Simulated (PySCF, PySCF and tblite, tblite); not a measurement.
**C₅H₈F₂SeSi: conformers and averaged spectra**

Which conformers does C₅H₈F₂SeSi (`FC(F)[Se]C1=C([SiH3])CC1`) populate, and what do their averaged NMR parameters look like?

Computed with tblite 0.8.0 (tight binding) and PySCF 2.14.0 (DFT, with response routines of our own); each step states its level. Atoms count from 0 throughout.

## 1. The starting structure


Bonds of the start (Å): C1–F2 1.34, C1–H9 1.10, C1–Se3 1.98, C4–C5 1.34, C4–C8 1.50, C5–C7 1.52, C5–Si6 1.88, C7–C8 1.55, C7–H13 1.09, C7–H14 1.09, C8–H15 1.09, C8–H16 1.09, F0–C1 1.34, Se3–C4 1.92, Si6–H10 1.48, Si6–H11 1.48, Si6–H12 1.48.

## 2. GFN2-xTB relaxation, conformer 1

What the job is given:

```
{"job": {"xc": "GFN2-xTB", "basis": "xTB", "kind": "relax"}, "charge": 0, "multiplicity": 1}
F      2.277600    -0.564200    -1.879400
C      2.707000    -0.377500    -0.620100
F      2.312600    -1.450500     0.085900
Se     1.923700     1.273700     0.138600
C      0.108900     0.776700    -0.219000
C     -0.815700     0.131500     0.507200
Si    -0.886800    -0.592800     2.236700
C     -1.811800     0.187300    -0.635000
C     -0.734300     0.937200    -1.452600
H      3.804300    -0.322900    -0.614900
H      0.257900    -1.512100     2.425200
H     -0.842500     0.529200     3.207700
H     -2.179300    -1.315600     2.324200
H     -2.089600    -0.786100    -1.033900
H     -2.708300     0.765900    -0.421300
H     -0.371500     0.413100    -2.335400
H     -0.981900     1.963900    -1.717600
```

On the command line:

```console
$ OMP_NUM_THREADS=1 python ens_run.py task.json out
```

The driver reads the study from task.json and runs its stages one after another.

Standard output:

```text
step      E/eV     max force
  0    -791.71062    0.354
  1    -791.71561    0.250
  2    -791.72018    0.153
  3    -791.72054    0.115
  4    -791.72093    0.056
  5    -791.72098    0.027
  6    -791.72103    0.016
  7    -791.72104    0.011
  8    -791.72106    0.011
  9    -791.72107    0.008
 10    -791.72107    0.007
 11    -791.72108    0.008
 12    -791.72108    0.009
 13    -791.72109    0.008
 14    -791.72110    0.007
 15    -791.72110    0.004
 16    -791.72110    0.005
 17    -791.72110    0.005
 18    -791.72111    0.006
 19    -791.72111    0.007
 20    -791.72111    0.008
 21    -791.72112    0.009
 22    -791.72113    0.006
 23    -791.72114    0.007
 24    -791.72114    0.007
 25    -791.72115    0.008
 26    -791.72116    0.010
 27    -791.72117    0.010
 28    -791.72118    0.009
 29    -791.72119    0.009
 30    -791.72120    0.007
 31    -791.72120    0.008
 32    -791.72121    0.010
 33    -791.72122    0.010
 34    -791.72123    0.007
 35    -791.72124    0.008
 36    -791.72125    0.011
 37    -791.72126    0.012
 38    -791.72127    0.012
 39    -791.72128    0.010
 40    -791.72129    0.007
 41    -791.72129    0.004
 42    -791.72130    0.005
 43    -791.72130    0.006
 44    -791.72131    0.008
 45    -791.72132    0.009
 46    -791.72133    0.009
 47    -791.72134    0.009
 48    -791.72135    0.009
 49    -791.72137    0.009
 50    -791.72138    0.011
 51    -791.72141    0.013
 52    -791.72144    0.015
 53    -791.72147    0.016
 54    -791.72150    0.015
 55    -791.72152    0.013
 56    -791.72154    0.011
 57    -791.72155    0.009
 58    -791.72156    0.015
 59    -791.72158    0.011
 60    -791.72159    0.012
 61    -791.72161    0.017
 62    -791.72164    0.020
 63    -791.72168    0.021
 64    -791.72172    0.016
 65    -791.72175    0.013
 66    -791.72177    0.012
 67    -791.72180    0.012
 68    -791.72185    0.024
 69    -791.72154    0.128
 70    -791.72194    0.029
 71    -791.72201    0.024
 72    -791.72131    0.138
 73    -791.72187    0.032
 74    -791.72146    0.092
 75    -791.72208    0.018
 76    -791.72236    0.060
 77    -791.72122    0.284
 78    -791.72286    0.028
 79    -791.72320    0.022
 80    -791.72294    0.303
 81    -791.72410    0.033
 82    -791.72476    0.037
 83    -791.72181    0.435
 84    -791.72539    0.041
 85    -791.72583    0.046
 86    -791.72264    0.450
 87    -791.72657    0.054
 88    -791.72704    0.068
 89    -791.72414    0.448
 90    -791.72805    0.071
 91    -791.72863    0.082
 92    -791.72715    0.402
 93    -791.73016    0.081
 94    -791.73088    0.089
 95    -791.73140    0.301
 96    -791.73309    0.093
 97    -791.73382    0.090
 98    -791.73535    0.188
 99    -791.73629    0.088
100    -791.73718    0.074
101    -791.73860    0.134
102    -791.74028    0.082
103    -791.74246    0.155
104    -791.74396    0.108
105    -791.74561    0.109
106    -791.74751    0.141
107    -791.75022    0.126
108    -791.75114    0.132
109    -791.75278    0.096
110    -791.75497    0.118
111    -791.75766    0.098
112    -791.75957    0.148
113    -791.76072    0.085
114    -791.76201    0.105
115    -791.76327    0.114
116    -791.76499    0.104
117    -791.76661    0.097
118    -791.76910    0.109
119    -791.77184    0.104
120    -791.77448    0.094
121    -791.77317    0.314
122    -791.77730    0.090
123    -791.77820    0.071
124    -791.78087    0.070
125    -791.78169    0.078
126    -791.78360    0.073
127    -791.78452    0.061
128    -791.78531    0.055
129    -791.78581    0.068
130    -791.78627    0.052
131    -791.78678    0.058
132    -791.78714    0.040
133    -791.78731    0.035
134    -791.78745    0.028
135    -791.78760    0.026
136    -791.78772    0.031
137    -791.78785    0.038
138    -791.78799    0.046
139    -791.78816    0.050
140    -791.78840    0.050
141    -791.78872    0.045
142    -791.78915    0.061
143    -791.78966    0.075
144    -791.79021    0.073
145    -791.79077    0.062
146    -791.79133    0.078
147    -791.79191    0.064
148    -791.79206    0.185
149    -791.79302    0.078
150    -791.79375    0.065
151    -791.79581    0.076
152    -791.79675    0.107
153    -791.79773    0.073
154    -791.79834    0.107
155    -791.79883    0.050
156    -791.79912    0.047
157    -791.79968    0.068
158    -791.80002    0.047
159    -791.80071    0.045
160    -791.80145    0.052
161    -791.80175    0.089
162    -791.80245    0.055
163    -791.80273    0.047
164    -791.80324    0.073
165    -791.80351    0.041
166    -791.80373    0.034
167    -791.80392    0.030
168    -791.80403    0.027
169    -791.80417    0.024
170    -791.80428    0.025
171    -791.80436    0.017
172    -791.80442    0.013
173    -791.80445    0.011
174    -791.80448    0.011
175    -791.80450    0.011
176    -791.80452    0.010
177    -791.80456    0.016
178    -791.80461    0.024
179    -791.80468    0.025
180    -791.80474    0.019
181    -791.80479    0.017
182    -791.80483    0.016
183    -791.80488    0.025
184    -791.80494    0.025
185    -791.80499    0.016
186    -791.80505    0.017
187    -791.80510    0.021
188    -791.80518    0.029
189    -791.80528    0.029
190    -791.80540    0.024
191    -791.80552    0.024
192    -791.80565    0.023
193    -791.80579    0.026
194    -791.80592    0.023
195    -791.80602    0.018
196    -791.80613    0.027
197    -791.80624    0.035
198    -791.80636    0.031
199    -791.80646    0.021
200    -791.80651    0.022
201    -791.80658    0.020
202    -791.80667    0.026
203    -791.80679    0.023
204    -791.80688    0.022
205    -791.80698    0.021
206    -791.80708    0.025
207    -791.80721    0.026
208    -791.80736    0.025
209    -791.80751    0.025
210    -791.80768    0.025
211    -791.80785    0.026
212    -791.80801    0.028
213    -791.80812    0.034
214    -791.80824    0.021
215    -791.80837    0.025
216    -791.80848    0.026
217    -791.80865    0.025
218    -791.80879    0.041
219    -791.80894    0.024
220    -791.80903    0.023
221    -791.80909    0.021
222    -791.80916    0.016
223    -791.80919    0.012
224    -791.80921    0.008
225    -791.80923    0.007
226    -791.80924    0.008
227    -791.80926    0.008
228    -791.80927    0.008
229    -791.80928    0.011
230    -791.80930    0.011
231    -791.80932    0.011
232    -791.80934    0.010
233    -791.80935    0.007
234    -791.80935    0.005
235    -791.80936    0.006
236    -791.80937    0.007
237    -791.80937    0.007
238    -791.80938    0.007
239    -791.80939    0.005
240    -791.80939    0.004
```

It took 1.6 s on 1 thread of Arm Neoverse V2, shared host.

Relaxing gained 0.099 eV and moved the atoms by 1.07 Å on average (rms).

GFN2-xTB relaxation, conformer 2:

What the job is given:

```
{"job": {"xc": "GFN2-xTB", "basis": "xTB", "kind": "relax"}, "charge": 0, "multiplicity": 1}
F      2.047200     0.295500     1.669800
C      2.685400     0.259300     0.442900
F      3.984500     0.734400     0.608800
Se     1.739100     1.363400    -0.849800
C      0.209400     0.194200    -0.777600
C     -0.955800     0.140100    -0.020200
Si    -1.644400     1.156100     1.351900
C     -1.397200    -1.070100    -0.751600
C     -0.205600    -1.021400    -1.542900
H      2.731300    -0.795500     0.097800
H     -0.713400     1.138000     2.488700
H     -1.839400     2.532000     0.893900
H     -2.942100     0.589900     1.782900
H     -1.450800    -1.967500    -0.095900
H     -2.333800    -0.874900    -1.338100
H      0.475100    -1.873200    -1.356900
H     -0.396400    -0.788300    -2.613500
```

Standard output:

```text
step      E/eV     max force
  0    -791.12981    4.293
  1    -791.49280    1.246
  2    -791.54829    0.631
  3    -791.59748    0.483
  4    -791.62614    0.350
  5    -791.64788    0.222
  6    -791.65334    0.143
  7    -791.65742    0.141
  8    -791.65986    0.097
  9    -791.66145    0.112
 10    -791.66249    0.097
 11    -791.66333    0.075
 12    -791.66394    0.068
 13    -791.66440    0.050
 14    -791.66481    0.059
 15    -791.66521    0.059
 16    -791.66560    0.054
 17    -791.66597    0.053
 18    -791.66629    0.056
 19    -791.66652    0.044
 20    -791.66667    0.025
 21    -791.66667    0.025
 22    -791.66672    0.021
 23    -791.66682    0.022
 24    -791.66686    0.021
 25    -791.66696    0.026
 26    -791.66705    0.025
 27    -791.66715    0.028
 28    -791.66723    0.025
 29    -791.66729    0.022
 30    -791.66735    0.018
 31    -791.66741    0.028
 32    -791.66749    0.034
 33    -791.66758    0.031
 34    -791.66767    0.026
 35    -791.66775    0.020
 36    -791.66780    0.017
 37    -791.66786    0.016
 38    -791.66790    0.014
 39    -791.66794    0.017
 40    -791.66797    0.013
 41    -791.66800    0.012
 42    -791.66803    0.013
 43    -791.66805    0.012
 44    -791.66807    0.012
 45    -791.66809    0.013
 46    -791.66810    0.014
 47    -791.66812    0.010
 48    -791.66813    0.008
 49    -791.66814    0.007
 50    -791.66815    0.010
 51    -791.66816    0.012
 52    -791.66817    0.011
 53    -791.66819    0.009
 54    -791.66820    0.008
 55    -791.66821    0.008
 56    -791.66822    0.011
 57    -791.66823    0.013
 58    -791.66825    0.012
 59    -791.66827    0.013
 60    -791.66829    0.009
 61    -791.66830    0.007
 62    -791.66831    0.007
 63    -791.66831    0.006
 64    -791.66832    0.009
 65    -791.66834    0.009
 66    -791.66835    0.012
 67    -791.66837    0.012
 68    -791.66839    0.012
 69    -791.66843    0.017
 70    -791.66847    0.022
 71    -791.66852    0.022
 72    -791.66856    0.018
 73    -791.66861    0.018
 74    -791.66867    0.020
 75    -791.66876    0.027
 76    -791.66887    0.032
 77    -791.66899    0.030
 78    -791.66914    0.030
 79    -791.66933    0.031
 80    -791.66955    0.038
 81    -791.66975    0.044
 82    -791.66994    0.048
 83    -791.67008    0.052
 84    -791.67021    0.086
 85    -791.67062    0.044
 86    -791.67102    0.037
 87    -791.67206    0.134
 88    -791.67273    0.055
 89    -791.67423    0.073
 90    -791.67313    0.409
 91    -791.67687    0.098
 92    -791.67825    0.085
 93    -791.67711    0.473
 94    -791.68084    0.081
 95    -791.68220    0.088
 96    -791.68336    0.477
 97    -791.68764    0.119
 98    -791.69019    0.111
 99    -791.69410    0.413
100    -791.69948    0.105
101    -791.70196    0.128
102    -791.70405    0.379
103    -791.70883    0.126
104    -791.71118    0.105
105    -791.71694    0.348
106    -791.71995    0.173
107    -791.72267    0.128
108    -791.72620    0.172
109    -791.72765    0.121
110    -791.72986    0.114
111    -791.73305    0.121
112    -791.73503    0.112
113    -791.73631    0.126
114    -791.73747    0.090
115    -791.73831    0.088
116    -791.73879    0.070
117    -791.73931    0.052
118    -791.73978    0.044
119    -791.74023    0.049
120    -791.74062    0.039
121    -791.74097    0.037
122    -791.74130    0.038
123    -791.74165    0.051
124    -791.74216    0.055
125    -791.74295    0.078
126    -791.74398    0.086
127    -791.74492    0.069
128    -791.74558    0.062
129    -791.74595    0.071
130    -791.74645    0.065
131    -791.74736    0.061
132    -791.74800    0.053
133    -791.74856    0.047
134    -791.74887    0.050
135    -791.74916    0.037
136    -791.74936    0.039
137    -791.74950    0.024
138    -791.74961    0.019
139    -791.74968    0.019
140    -791.74973    0.014
141    -791.74977    0.013
142    -791.74981    0.013
143    -791.74985    0.014
144    -791.74989    0.016
145    -791.74993    0.014
146    -791.74998    0.016
147    -791.75003    0.021
148    -791.75012    0.025
149    -791.75024    0.027
150    -791.75040    0.029
151    -791.75059    0.030
152    -791.75078    0.033
153    -791.75095    0.031
154    -791.75108    0.027
155    -791.75119    0.023
156    -791.75129    0.028
157    -791.75141    0.028
158    -791.75151    0.021
159    -791.75159    0.018
160    -791.75165    0.019
161    -791.75171    0.021
162    -791.75176    0.022
163    -791.75181    0.019
164    -791.75188    0.018
165    -791.75192    0.020
166    -791.75202    0.023
167    -791.75209    0.022
168    -791.75217    0.018
169    -791.75224    0.024
170    -791.75233    0.021
171    -791.75243    0.021
172    -791.75251    0.026
173    -791.75259    0.026
174    -791.75269    0.028
175    -791.75280    0.024
176    -791.75288    0.022
177    -791.75294    0.023
178    -791.75300    0.019
179    -791.75308    0.019
180    -791.75316    0.020
181    -791.75327    0.032
182    -791.75341    0.037
183    -791.75359    0.036
184    -791.75381    0.045
185    -791.75412    0.049
186    -791.75448    0.049
187    -791.75488    0.053
188    -791.75534    0.058
189    -791.75583    0.068
190    -791.75637    0.064
191    -791.75711    0.063
192    -791.75836    0.103
193    -791.75932    0.097
194    -791.76047    0.128
195    -791.76180    0.082
196    -791.76251    0.071
197    -791.76349    0.085
198    -791.76348    0.083
199    -791.76418    0.047
200    -791.76450    0.059
201    -791.76511    0.066
202    -791.76558    0.052
203    -791.76607    0.045
204    -791.76647    0.040
205    -791.76687    0.044
206    -791.76725    0.076
207    -791.76762    0.064
208    -791.76806    0.037
209    -791.76830    0.035
210    -791.76857    0.038
211    -791.76881    0.030
212    -791.76893    0.019
213    -791.76899    0.018
214    -791.76904    0.016
215    -791.76912    0.017
216    -791.76917    0.020
217    -791.76924    0.023
218    -791.76935    0.024
219    -791.76949    0.027
220    -791.76962    0.020
221    -791.76973    0.021
222    -791.76983    0.024
223    -791.76994    0.024
224    -791.77004    0.031
225    -791.77015    0.028
226    -791.77028    0.024
227    -791.77038    0.024
228    -791.77048    0.020
229    -791.77058    0.018
230    -791.77067    0.015
231    -791.77073    0.013
232    -791.77078    0.015
233    -791.77082    0.015
234    -791.77086    0.012
235    -791.77089    0.013
236    -791.77093    0.016
237    -791.77096    0.016
238    -791.77100    0.011
239    -791.77104    0.011
240    -791.77106    0.013
241    -791.77108    0.013
242    -791.77110    0.010
243    -791.77112    0.008
244    -791.77114    0.011
245    -791.77116    0.012
246    -791.77119    0.016
247    -791.77122    0.016
248    -791.77125    0.013
249    -791.77128    0.010
250    -791.77129    0.008
251    -791.77130    0.007
252    -791.77132    0.008
253    -791.77133    0.008
254    -791.77135    0.006
255    -791.77135    0.007
256    -791.77136    0.006
257    -791.77136    0.005
258    -791.77137    0.005
259    -791.77138    0.006
260    -791.77138    0.005
261    -791.77138    0.004
```

Run time: 1.7 s. Hardware: 1 thread of Arm Neoverse V2, shared host.

Relaxing gained 0.642 eV and moved the atoms by 1.19 Å on average (rms).

(Continued in part 2 of 4.)
